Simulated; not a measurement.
# ReP3: one candidate of a structure search, part 3 of 3

Aim: relax a trial structure of ReP3 and see where it ends.

DFT PBE, scalar-relativistic, plane waves, PAW. The steps go on from the part before.

**4. Coarse relaxation, continued**

The end of the coarse run is made exact in the group found at a tolerance of 0.06 Å and reduced to its primitive cell.

The input, input.yaml:

```yaml
crystal:
  lattice:
    - [5.1034432171, 0.0, 0.0]
    - [-2.5517216085, 4.4197114727, 0.0]
    - [0.0, 0.0, 2.5737469046]
  atoms:
    - { symbol: Re, position: [0.0, 0.0, 0.5] }
    - { symbol: P, position: [0.5, 0.0, 0.5] }
    - { symbol: P, position: [0.0, 0.5, 0.5] }
    - { symbol: P, position: [0.5, 0.5, 0.5] }
basis:
  ecutwfc: 420
kpoints:
  mp_grid: { grid: [6, 6, 6] }
hamiltonian:
  xc: pbe
scf:
  occupations: { method: gaussian, width: 0.1 }
  lower_state_search: "off"
output:
  forces: true
  stress: true
  eigenvalues: true
relax:
  adjacent_minimum: "off"
  f_tol: 0.04
  max_steps: 70
  cell: { stress_tol: 0.4 }
```

The run is started by

```bash
$ dft run input.yaml --threads 1 --pin off --max-ram 2560MiB --backend cpu --events-out ev --progress --plain --runs-dir out
```

Log (excerpt; [...] marks lines left out):

```text
[...]
relax step   6: F+E_penalty+E_count = -13133.05227095 eV  Δ(F+E_penalty+E_count) = -2.810e-4 eV  max|allowed force component| = 5.259e-30 eV/Å  Δτ_max = 0.0000 Å  P = +0.031 GPa  Ω = 58.171 Å³  stress off target by 3.19e-1 GPa  SCF on the basis re-selected at this cell (its energy is not [...]
SCF converged after 7 iterations
Free energy (F): -13133.052271 eV
[...]
E sigma→0 (E₀):  -13133.048410 eV
[...]
  cell:  # Å, volume = 58.1711 Å³
    - [5.224329021921219, -2.955126446638321e-11, 0.0]
    - [-2.6121645109350173, 4.52440165072686, 0.0]
    - [0.0, 0.0, 2.461024284887429]
  atoms:
    - { symbol: Re, position: [5.480858224930992e-35, 4.3575920199215906e-35, 0.4999999999999999] }
    - { symbol: P, position: [0.49999999999999994, 0.0, 0.4999999999999999] }
    - { symbol: P, position: [0.0, 0.5, 0.4999999999999999] }
    - { symbol: P, position: [0.5, 0.49999999999999994, 0.4999999999999999] }
```

It took 13 s on 1 thread of Arm Neoverse V1, shared host; peak memory 0.33 GiB.

**5. Spin check on a coarse mesh**

The input, input.yaml:

```yaml
crystal:
  lattice:
    - [5.2243290219, 0.0, 0.0]
    - [-2.612164511, 4.5244016507, 0.0]
    - [0.0, 0.0, 2.4610242849]
  atoms:
    - { symbol: Re, position: [0.0, 0.0, 0.5], spin: 1.0 }
    - { symbol: P, position: [0.5, 0.0, 0.5] }
    - { symbol: P, position: [0.0, 0.5, 0.5] }
    - { symbol: P, position: [0.5, 0.5, 0.5] }
basis:
  ecutwfc: 420
kpoints:
  mp_grid: { grid: [6, 6, 8] }
hamiltonian:
  xc: pbe
scf:
  occupations: { method: gaussian, width: 0.1 }
  lower_state_search: "off"
output:
  forces: true
  stress: true
  eigenvalues: true
  populations: true
magnetization:
  spin_polarized: true
```

The run is started by

```bash
$ dft run input.yaml --threads 1 --pin off --max-ram 2560MiB --backend cpu --events-out ev --progress --plain --runs-dir out
```

Log (excerpt; [...] marks lines left out):

```text
[...]
SCF converged after 14 iterations
Magnetization: 0.0000 μB (15.0000 up, 15.0000 down)
Absolute magnetization: 0.0000 μB (∫|ρ↑−ρ↓|, with the PAW one-centre terms)
Spin contamination: 0.0000 ħ² per cell (⟨S²⟩ above its minimum at these occupations)
[...]
  k-point 0 ↑: bands = ["-65.4963", "-27.4912", "-27.4912", "-26.5107", "-1.3441", "3.2365", "3.2365", "6.1758", "8.1118", "8.1118", "9.0218", "12.9234", "13.6301", "13.6301", "16.2747", "16.9190", "16.9190", "18.6748", "18.6748", "19.8730"]
[...]
--- Löwdin populations: 4 sites ---
  site symbol       q [e]    m [muB]
     0     Re     14.8306     0.0000
     1      P      4.9201    -0.0000
     2      P      4.9201    -0.0000
     3      P      4.9201    -0.0000
  spilling = 0.013633 (of n_electrons = 30.000000)
```

Run time: 9.2 s. Hardware: 1 thread of Arm Neoverse V1, shared host; peak memory 0.35 GiB.

Per atom:

| atom | Löwdin electrons |
| --- | --- |
| Re1 | 14.83 |
| P2 | 4.92 |
| P3 | 4.92 |
| P4 | 4.92 |

The Löwdin counts miss 0.41 of the 30 electrons, which the atomic orbitals do not span, so they are no charges.

The same cell is solved with trial moments on Re. The largest site moment that stays is 0.00 μB and the cell's total 0.00 μB. The workflow keeps spin only above 0.25 μB on a site, so the next run goes without spin.

**6. Full relaxation**

The end of the coarse run is made exact in the group found at a tolerance of 0.06 Å and reduced to its primitive cell.

The input, input.yaml:

```yaml
crystal:
  lattice:
    - [5.2243290219, 0.0, 0.0]
    - [-2.612164511, 4.5244016507, 0.0]
    - [0.0, 0.0, 2.4610242849]
  atoms:
    - { symbol: Re, position: [0.0, 0.0, 0.5] }
    - { symbol: P, position: [0.5, 0.0, 0.5] }
    - { symbol: P, position: [0.0, 0.5, 0.5] }
    - { symbol: P, position: [0.5, 0.5, 0.5] }
basis:
  ecutwfc: 420
kpoints:
  mp_grid: { grid: [12, 12, 18] }
hamiltonian:
  xc: pbe
scf:
  occupations: { method: gaussian, width: 0.1 }
output:
  forces: true
  stress: true
  eigenvalues: true
  write_density: true
  write_potential: true
  elf: true
  volumetric_format: npy
relax:
  adjacent_minimum: "off"
  f_tol: 0.01
  max_steps: 80
  cell: { stress_tol: 0.05 }
```

The run is started by

```bash
$ dft run input.yaml --threads 1 --pin off --max-ram 2560MiB --backend cpu --events-out ev --progress --plain --runs-dir out
```

Log:

```text
Warning: RAYON_NUM_THREADS=1 ignored (pool sized by the plan → 1); use --threads N
Engine: dft, aarch64-unknown-linux-gnu
Pseudopotentials: kind: paw
Pseudopotential: Re, paw, valence charge 15, recommended cutoff 420 eV (normal), Re.paw
Pseudopotential: P, paw, valence charge 5, recommended cutoff 420 eV (normal), P.paw
Functional definition: PBE
  parameter kappa = 0.804
  parameter beta = 0.06672455060314922
  exchange = pbe_x(kappa = kappa, mu = beta*pi^2/3)
  correlation = pbe_c(beta = beta)
Crystal: 4 atoms, lattice volume = 58.171 Å³
Basis set: ecut = 420 eV, 1143 PW (Γ), exchange–correlation on 72×72×36 points (8 copies of the dense FFT grid, shifted against one another)
Bands: 19, of which v1, the nominal top of the filled ones, is band 15 counted from 1 (14 counted from 0)
Symmetry: 24 space group operations
Space group: P6/mmm (ITA 191), of the structure as read, at distance tolerance 3.9e-5 Å
k-points: 190 of 2592
Non-local potential: Re, projectors of the file, l = 0: 3, l = 1: 2, l = 2: 2, l = 3: 1
Non-local potential: P, projectors of the file, l = 0: 2, l = 1: 2, l = 2: 2
PAW form: soft (Blöchl's): semilocal exchange-correlation on the pseudo side does not see the compensation charge
PAW one-centre angular grid: Re, 590 points (default); XC on 64 Gauss nodes
PAW one-centre angular grid: P, 110 points (default); XC on 64 Gauss nodes
Initial density: superposition of atomic densities (neutral atoms: chi_scale 0, normalization atom), corrected by the library's trained network
Initial wavefunctions: pseudopotential atomic-orbital guess
Functional: x = pbe(κ = 0.804, μ = 0.2195149727645171), c = pbe(β = 0.06672455060314922)
SCF iter   1: F=—  HF=-13133.199099 eV  |F-HF|=—  |Δ(HF+E_count)|=         —  Δρ=6.57e-3  dr2=4.79e-2  ethr=1.77e-3  ⟨swp⟩=5.4  Hψ=18134  notcnv=0
preconditioner: auto → Kerker (q_TF=auto, 2.443 Å⁻¹)  [metal: Δε(μ)=0.011 eV  Ē_g=7.613 eV  σ=0.100 eV  W_gap=0.06  n_scr=12 (ndim 8)  ℏωp=22.8 eV  f_vac=0.000  D(μ)=2.25/eV (n_scr^D=14)]
SCF iter   2: F=—  HF=-13133.191190 eV  |F-HF|=—  |Δ(HF+E_count)|=   7.91e-3  Δρ=3.02e-3  dr2=5.37e-3  ethr=1.60e-4  ⟨swp⟩=1.0  Hψ=5130  notcnv=0
SCF iter   3: F=—  HF=-13133.189908 eV  |F-HF|=—  |Δ(HF+E_count)|=   1.28e-3  Δρ=9.80e-4  dr2=1.27e-3  ethr=1.79e-5  ⟨swp⟩=2.5  Hψ=6319  notcnv=0
SCF iter   4: F=—  HF=-13133.189685 eV  |F-HF|=—  |Δ(HF+E_count)|=   2.23e-4  Δρ=3.25e-4  dr2=9.19e-5  ethr=4.23e-6  ⟨swp⟩=2.1  Hψ=5358  notcnv=0
SCF iter   5: F=—  HF=-13133.189673 eV  |F-HF|=—  |Δ(HF+E_count)|=   1.16e-5  Δρ=6.71e-5  dr2=1.87e-6  ethr=3.06e-7  ⟨swp⟩=2.4  Hψ=5659  notcnv=0
SCF iter   6: F=-13133.189673 eV  HF=-13133.189673 eV  |F-HF|=1.66e-8  |Δ(HF+E_count)|=   2.36e-8  Δρ=1.16e-5  dr2=7.15e-8  ethr=3.33e-10  ⟨swp⟩=7.6  Hψ=25629  notcnv=0
SCF 1 converged in 6 iterations: F = -13133.189673 eV  dr2 = 7.15e-8
relax step   1: F+E_penalty+E_count = -13133.18967342 eV  Δ(F+E_penalty+E_count) = +0.000e0 eV  max|allowed force component| = 2.235e-30 eV/Å  Δτ_max = 0.0000 Å  P = -0.039 GPa  Ω = 58.171 Å³  (6 SCF iters, dr2 threshold 1.00e-7 eV, accepted)
Crystal: 4 atoms, lattice volume = 58.117 Å³
Basis set: ecut = 420 eV, 1131 PW (Γ), exchange–correlation on 72×72×36 points (8 copies of the dense FFT grid, shifted against one another)
Initial density: handed on by an earlier stage of this run
Initial wavefunctions: those handed on with the density
iter 1 solved again at ethr=8.21e-7 eV; its pass at ethr=3.10e-3 eV (dr2=2.46e-4 eV) is discarded
SCF iter   1: F=—  HF=-13133.192104 eV  |F-HF|=—  |Δ(HF+E_count)|=         —  Δρ=5.56e-4  dr2=3.31e-4  ethr=8.21e-7  ⟨swp⟩=2.7  Hψ=21624  notcnv=0
preconditioner: auto → Kerker (q_TF=auto, 2.444 Å⁻¹)  [metal: Δε(μ)=0.014 eV  Ē_g=7.605 eV  σ=0.100 eV  W_gap=0.08  n_scr=12 (ndim 8)  ℏωp=22.8 eV  f_vac=0.000  D(μ)=1.81/eV (n_scr^D=6)]
SCF iter   2: F=—  HF=-13133.192045 eV  |F-HF|=—  |Δ(HF+E_count)|=   5.92e-5  Δρ=2.78e-4  dr2=4.63e-5  ethr=8.21e-7  ⟨swp⟩=2.0  Hψ=4488  notcnv=0
SCF iter   3: F=—  HF=-13133.192029 eV  |F-HF|=—  |Δ(HF+E_count)|=   1.55e-5  Δρ=1.07e-4  dr2=1.01e-5  ethr=1.54e-7  ⟨swp⟩=2.5  Hψ=5946  notcnv=0
SCF iter   4: F=-13133.192027 eV  HF=-13133.192027 eV  |F-HF|=4.58e-10  |Δ(HF+E_count)|=   2.74e-6  Δρ=1.74e-5  dr2=8.62e-8  ethr=1.33e-9  ⟨swp⟩=7.3  Hψ=26605  notcnv=0
SCF 2 converged in 4 iterations: F = -13133.192027 eV  dr2 = 8.62e-8
relax step   2: F+E_penalty+E_count = -13133.19202661 eV  Δ(F+E_penalty+E_count) = -2.353e-3 eV  max|allowed force component| = 3.221e-30 eV/Å  Δτ_max = 0.0000 Å  P = +0.029 GPa  Ω = 58.117 Å³  energy of the carried Pulay correction = +1.747e-5 eV  (4 SCF iters, dr2 threshold 4.00e-7 eV, accepted)
Crystal: 4 atoms, lattice volume = 58.124 Å³
iter 1 solved again at ethr=1.41e-7 eV; its pass at ethr=3.10e-3 eV (dr2=4.24e-5 eV) is discarded
SCF iter   1: F=—  HF=-13133.192188 eV  |F-HF|=—  |Δ(HF+E_count)|=         —  Δρ=2.10e-4  dr2=5.46e-5  ethr=1.41e-7  ⟨swp⟩=2.3  Hψ=21186  notcnv=0
preconditioner: auto → Kerker (q_TF=auto, 2.444 Å⁻¹)  [metal: Δε(μ)=0.012 eV  Ē_g=7.602 eV  σ=0.100 eV  W_gap=0.07  n_scr=12 (ndim 8)  ℏωp=22.8 eV  f_vac=0.000  D(μ)=1.78/eV (n_scr^D=6)]
SCF iter   2: F=—  HF=-13133.192180 eV  |F-HF|=—  |Δ(HF+E_count)|=   7.93e-6  Δρ=1.05e-4  dr2=6.84e-6  ethr=1.41e-7  ⟨swp⟩=2.0  Hψ=4448  notcnv=0
SCF iter   3: F=—  HF=-13133.192178 eV  |F-HF|=—  |Δ(HF+E_count)|=   2.20e-6  Δρ=4.36e-5  dr2=1.70e-6  ethr=2.28e-8  ⟨swp⟩=2.3  Hψ=5540  notcnv=0
SCF iter   4: F=-13133.192177 eV  HF=-13133.192177 eV  |F-HF|=1.02e-10  |Δ(HF+E_count)|=   4.39e-7  Δρ=6.90e-6  dr2=1.52e-8  ethr=1.33e-9  ⟨swp⟩=6.5  Hψ=23787  notcnv=0
SCF 3 converged in 4 iterations: F = -13133.192177 eV  dr2 = 1.52e-8
relax step   3: F+E_penalty+E_count = -13133.19217739 eV  Δ(F+E_penalty+E_count) = -1.508e-4 eV  max|allowed force component| = 2.432e-30 eV/Å  Δτ_max = 0.0000 Å  P = -0.012 GPa  Ω = 58.124 Å³  energy of the carried Pulay correction = +1.394e-5 eV  (4 SCF iters, dr2 threshold 4.00e-7 eV, accepted)
Initial wavefunctions: pseudopotential atomic-orbital guess (no wavefunctions were taken with the density)
iter 1 solved again at ethr=7.37e-8 eV; its pass at ethr=3.10e-3 eV (dr2=2.21e-5 eV) is discarded
SCF iter   1: F=—  HF=-13133.192168 eV  |F-HF|=—  |Δ(HF+E_count)|=         —  Δρ=1.62e-5  dr2=2.82e-8  ethr=7.37e-8  ⟨swp⟩=3.0  Hψ=28450  notcnv=0
SCF iter   2: F=—  HF=-13133.192169 eV  |F-HF|=—  |Δ(HF+E_count)|=   1.53e-6  Δρ=8.37e-6  dr2=9.05e-9  ethr=9.41e-11  ⟨swp⟩=2.0  Hψ=6273  notcnv=0
SCF iter   3: F=—  HF=-13133.192169 eV  |F-HF|=—  |Δ(HF+E_count)|=   3.37e-8  Δρ=1.05e-6  dr2=6.12e-10  ethr=3.02e-11  ⟨swp⟩=2.7  Hψ=6507  notcnv=0
SCF iter   4: F=—  HF=-13133.192169 eV  |F-HF|=—  |Δ(HF+E_count)|=  4.18e-11  Δρ=3.72e-7  dr2=1.77e-10  ethr=2.04e-12  ⟨swp⟩=2.1  Hψ=5089  notcnv=0
SCF iter   5: F=-13133.192169 eV  HF=-13133.192169 eV  |F-HF|=0.00e0  |Δ(HF+E_count)|=    0.00e0  Δρ=9.19e-8  dr2=7.26e-12  ethr=1.00e-12  ⟨swp⟩=4.3  Hψ=16364  notcnv=0
SCF 4 converged in 5 iterations: F = -13133.192169 eV  dr2 = 7.26e-12
relax step   4: F+E_penalty+E_count = -13133.19216918 eV  Δ(F+E_penalty+E_count) = +8.213e-6 eV  max|allowed force component| = 3.418e-30 eV/Å  Δτ_max = 0.0000 Å  P = -0.012 GPa  Ω = 58.124 Å³  stress off target by 2.34e-2 GPa  SCF on the basis re-selected at this cell (its energy is not comparable with the rows above)  (5 SCF iters)
basis re-selected at this cell: Δ(F+E_penalty+E_count) = +8.213e-6 eV, ΔP = -0.000 GPa vs the last step (what re-selecting the basis moved, of the pressure what is left beyond the Pulay correction that the steps carried, after the strain that the cell walked since its last selection, with what the two solves' SCF thresholds leave and, on support functions, any second-order correction that the steps lacked; it is no measure of the basis error at this ecutwfc). This SCF's stress stands 2.34e-2 GPa from its target on what of the cell is left free (relax.cell.stress_tol is 5.00e-2 GPa) and its largest allowed force component is 3.42e-30 eV/Å (relax.f_tol is 1.00e-2 eV/Å): within both
SCF converged after 5 iterations
Free energy (F): -13133.192169 eV
Harris-Foulkes:  -13133.192169 eV  (|F-HF|=0.00e0)
Internal energy: -13133.183278 eV  (E = F + TS)
E sigma→0 (E₀):  -13133.187723 eV
Entropy (-TS):   -0.008892 eV (-2.223 meV/atom)
Fermi energy:    14.658160 eV
--- Per-component energies (eV) ---
  E_band       = -100.176898
  E_kinetic    = 754.586141
  E_local      = -1548.237830  (includes V_loc(G=0)·N_el)
  E_nonlocal   = 151.214409
  E_hartree    = 598.227122
  E_xc         = -589.078039
  E_vxc        = -487.773572  (∫ρ·V_xc dr)
  E_paw        = -10367.326152  (= ΣΔE_a)
  E_vpaw       = -166.420294  (= ΣTr[D̂ρ^β])
  E_aug_tail   = -0.000066  (compensation charges beyond the density's cutoff)
  E_ewald      = -2132.568862
  E_smearing   = -0.008892  (= −TS)
  E_closure    = -0.000000  (closes the sum)
  Σ components = -13133.192169   (vs F -13133.192169, Δ=0.00e0)
--- Forces (eV/Å), atoms counted from 1 ---
  atom   1  Re     0.00000000     0.00000000     0.00000000
  atom   2  P      0.00000000     0.00000000     0.00000000
  atom   3  P      0.00000000     0.00000000     0.00000000
  atom   4  P     -0.00000000    -0.00000000     0.00000000
  max |Σ_I F_I| component: 3.16e-30 eV/Å
--- Stress (GPa, compression-positive) ---
       -0.006139       0.000000       0.000000
        0.000000      -0.006139      -0.000000
        0.000000      -0.000000      -0.023384
  P = ⅓ Tr σ = -0.0119 GPa (-0.119 kbar)
--- Band table (eV; the first three rows and the last of 190) ---
  k-point 0: bands = ["-65.4266", "-27.4304", "-27.4304", "-26.4640", "-1.3522", "3.2829", "3.2829", "6.1500", "8.1383", "8.1383", "9.1293", "12.9914", "13.7091", "13.7091", "16.3656", "16.9024", "16.9024", "18.7707", "18.7707"]
  k-point 1: bands = ["-65.4223", "-27.4246", "-27.4246", "-26.5184", "-1.2830", "3.3504", "3.3504", "6.2111", "8.1854", "8.1854", "9.3430", "13.0316", "13.7306", "13.7306", "16.4196", "16.6168", "16.6168", "18.4851", "18.8606"]
  k-point 2: bands = ["-65.4099", "-27.4080", "-27.4080", "-26.6731", "-1.0766", "3.5521", "3.5521", "6.3932", "8.3246", "8.3246", "9.9649", "13.1380", "13.7867", "13.7867", "15.9117", "15.9117", "16.5801", "16.7439", "19.0740"]
  k-point 189: bands = ["-65.2827", "-28.1181", "-27.2364", "-27.2364", "4.6052", "4.6052", "6.5630", "7.3112", "7.3112", "9.7870", "11.0427", "11.0427", "12.0220", "12.0220", "12.6434", "14.9661", "14.9661", "16.6303", "17.5635"]
--- Relaxed structure (3 steps of the walk, 3 accepted, 1 SCFs on fresh bases) ---
  F+E_penalty+E_count = -13133.19216918 eV   max|allowed force component| = 3.418e-30 eV/Å   (the final SCF, on the basis selected at the relaxed cell)
  cell:  # Å, volume = 58.1239 Å³
    - [5.209780202207522, 2.8787164407496476e-11, 1.9251162000456058e-19]
    - [-2.6048901011286913, 4.51180200323055, -9.625581000320301e-20]
    - [9.068643455844798e-20, -8.155099581166765e-34, 2.472778781029893]
  atoms:
    - { symbol: Re, position: [1.3541694921472752e-35, 1.757185095600507e-35, 0.4999999999999999] }
    - { symbol: P, position: [0.49999999999999994, 5.562217970331371e-32, 0.4999999999999999] }
    - { symbol: P, position: [-8.703479901103308e-21, 0.49999999999999994, 0.4999999999999999] }
    - { symbol: P, position: [0.5, 0.49999999999999994, 0.4999999999999999] }
```

It took 55 s on 1 thread of Arm Neoverse V1, shared host; peak memory 0.47 GiB.

Relaxation path:

| step | energy from step 1 (eV/cell) | largest force component (eV/Å) | pressure (GPa) | volume (Å³) |
| --- | --- | --- | --- | --- |
| 1 | 0.0000 | 0.0000 | -0.04 | 58.17 |
| 2 | -0.0024 | 0.0000 | 0.03 | 58.12 |
| 3 | -0.0025 | 0.0000 | -0.01 | 58.12 |
| 4 | -0.0025 | 0.0000 | -0.01 | 58.12 |

Step 1 is the start. Step 4 repeats the geometry before it on a plane-wave basis chosen anew for that cell, so its energy need not be comparable with the rows above.

|  | before | after | change |
| --- | --- | --- | --- |
| a (Å) | 5.224 | 5.210 | -0.3 % |
| b (Å) | 5.224 | 5.210 | -0.3 % |
| c (Å) | 2.461 | 2.473 | +0.5 % |
| volume (Å³/atom) | 14.54 | 14.53 | -0.1 % |
| shortest distance (Å) | 2.461 | 2.473 | +0.5 % |
| space group (0.01 Å) | P6/mmm | P6/mmm | same |

Forces and stress were held to the start's 24 operations: a distortion of lower symmetry was not tested.

Density in a lattice plane of the grid's cell (edges 5.21 and 5.21 Å, at 0.500 of the third edge), which holds Re and P.

Ten even steps from '0' (0.06 e/Å³) to '9' (6.83 e/Å³):
```
985210000000000000012699
742100000000000000013578
210000000000000000012343
000000000000000000001111
000000000000000000000000
000000000000000000000000
000000000000000000000000
000000000000000000000000
000000000000000000000000
000000000000000000000000
000000000000000000000000
000000000000000000000000
000000000000000000000000
000000000000000000000000
000000000000000000000000
011110000000000000000000
234321000000000000000001
787531000000000000000124
999621000000000000001258
998410000000000000001489
```
Columns run along the first of these edges and rows up along the second, over one cell in 24 and 20 even steps from the bottom left corner. Atoms in the plane (fractional): Re at (0.00, 0.00), P at (0.50, 1.00), P at (1.00, 0.50), P at (0.50, 0.50).

ELF in the same plane.

Ten even steps from ' ' (0.00) to '@' (0.83):
```
**%%%%++--==**@@@@##..    --##@@%%**----**%%%%**
%%##++----++##@@@@##==--++##@@%%**==::--**%%%%%%
**==::--==++##%%@@%%%%%%@@%%##**==--::--++######
----====++++**##%%%%%%%%##**++++++==------====--
++**####**********************####**++----::--==
@@@@@@%%%%##**++++++++**##%%@@@@@@%%**++--==++##
@@@@%%%%%%%%**++++**##%%%%%%%%@@@@@@##++++**%%@@
++--==**%%%%**++**##%%##==--++%%@@@@##++**%%@@%%
    ..++%%%%****##%%**::    ..**@@%%****##%%##::
    ::##%%##**##%%%%--      --%%%%##**##%%##::  
  ::##%%##****%%@@**..    ::**%%##****%%%%++..  
++%%@@%%**++##@@@@%%++--==##%%##**++**%%%%**==--
@@@@%%**++++##@@@@@@%%%%%%%%##**++++**%%%%%%%%@@
@@##++==--++**%%@@@@@@%%##**++++++++**##%%%%@@@@
++==--::----++**####**********************####**
----====------==++++++**##%%%%%%%%##**++++====--
**######++--::--==**##%%@@%%%%%%@@%%##++==--::==
%%%%%%%%**--::==**%%@@##++--==##@@@@##++----++##
****%%%%**----**%%@@##--    ..##@@@@**==--++%%%%
--++%%##==--++%%@@@@--      --@@@@%%++--==##%%++
```
Columns run along the first of these edges and rows up along the second, over one cell in 24 and 20 even steps from the bottom left corner. Atoms in the plane (fractional): Re at (0.00, 0.00), P at (0.50, 1.00), P at (1.00, 0.50), P at (0.50, 0.50).

Both are smooth fields of the valence electrons: close to the nuclei they are not physical.

Outside the cores ELF peaks at 0.84 on the P–P line, 0.9 Å from P; 0.84 on the P–Re line, 0.9 Å from P; 0.84 in the shell around P, 0.8 Å from P.

**7. Summary of results**

This closing draws on all 3 parts. Changes of volume or cell count from the first structure of part 1.

| quantity | value |
| --- | --- |
| symmetry at the end (tolerance 0.05 Å) | space group P6/mmm (No. 191) |
| conventional cell | a = 5.210 Å, b = 5.210 Å, c = 2.473 Å, α = 90.00°, β = 90.00°, γ = 120.00° |
| volume | 14.53 Å³/atom |
| energy over the elements, black P | +0.48 eV/atom |
| gap on the mesh | none (metal) |

What this shows: The space group P6/mmm (No. 191) is kept, and the volume per atom shrinks by 26.4 % from the first guess. The formation energy is positive, so the separate elements lie lower. No finished test with a distortion of lower symmetry is shown, so the end may be a saddle point. Spin-orbit coupling is left out, which matters for the bands of Re. Other magnetic orders were not searched.
